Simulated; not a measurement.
**Ca3Pt2: a trial structure relaxed**

Aim: relax Ca3Pt2 from this start, anti-tetradymite type (R-3m, No. 166), and see where it ends.

Method: DFT PBE, scalar-relativistic, plane waves, PAW.

## 1. The structure to begin with

The structure is trigonal, space group R-3m (No. 166). Conventional cell: a = 3.981 Å, b = 3.981 Å, c = 27.683 Å, α = 90.00°, β = 90.00°, γ = 120.00°. Around Ca (site symmetry -3m) lie 6 Pt at 2.95 Å. Ca (site symmetry 3m) is surrounded by 3 Pt at 2.79 Å. Around Pt (site symmetry 3m) lie 6 Ca at 2.79 to 2.95 Å.

As a file:

```
Ca Pt
1.0
     1.99062    1.14928    9.22753
    -1.99062    1.14928    9.22753
     0.00000   -2.29857    9.22753
Ca Pt
3 2
Direct
  0.00000 0.00000 0.00000
  0.20950 0.20950 0.20950
  0.79050 0.79050 0.79050
  0.40000 0.40000 0.40000
  0.60000 0.60000 0.60000
```

## 2. Quick check of gap, pressure and forces

input.yaml

```yaml
crystal:
  lattice:
    - [1.9906187047, 1.149284245, 9.2275274487]
    - [-1.9906187047, 1.149284245, 9.2275274487]
    - [0.0, -2.29856849, 9.2275274487]
  atoms:
    - { symbol: Ca, position: [0.0, 0.0, 0.0] }
    - { symbol: Ca, position: [0.2095, 0.2095, 0.2095] }
    - { symbol: Ca, position: [0.7905, 0.7905, 0.7905] }
    - { symbol: Pt, position: [0.4, 0.4, 0.4] }
    - { symbol: Pt, position: [0.6, 0.6, 0.6] }
basis:
  ecutwfc: 420
kpoints:
  mp_grid: { grid: [6, 6, 6] }
hamiltonian:
  xc: pbe
scf:
  occupations: { method: gaussian, width: 0.1 }
  lower_state_search: "off"
output:
  forces: true
  stress: true
  eigenvalues: true
```

Launch:

```
$ dft run input.yaml --threads 1 --pin off --max-ram 2560MiB --backend cpu --events-out ev --progress --plain --runs-dir out
```

What it wrote (excerpt; [...] marks lines left out):

```text
[...]
SCF converged after 10 iterations
Free energy (F): -30498.994778 eV
[...]
E sigma→0 (E₀):  -30498.992314 eV
Entropy (-TS):   -0.004927 eV (-0.985 meV/atom)
Fermi energy:    10.235990 eV
[...]
--- Forces (eV/Å), atoms counted from 1 ---
  atom   1  Ca     0.00000000    -0.00000000     0.00000000
  atom   2  Ca     0.00000000    -0.00000000     1.60445665
  atom   3  Ca     0.00000000     0.00000000    -1.60445665
  atom   4  Pt     0.00000000     0.00000000     0.15094991
  atom   5  Pt     0.00000000    -0.00000000    -0.15094991
[...]
--- Stress (GPa, compression-positive) ---
        3.969675      -0.000000       0.000000
       -0.000000       3.969675      -0.000000
        0.000000      -0.000000       3.706423
  P = ⅓ Tr σ = 3.8819 GPa (38.819 kbar)
--- Band table (eV; the first three rows and the last of 32) ---
[...]
```

Run time: 9.9 s. Hardware: 1 thread of Arm Neoverse V1, shared host; peak memory 0.41 GiB.

The probe gives pressure 3.9 GPa, largest force 1.60 eV/Å, gap on this mesh none (metal). With stress or forces this large, a rough relaxation on a coarse mesh goes ahead of the careful one.

(Part 1 of 4 ends here.)
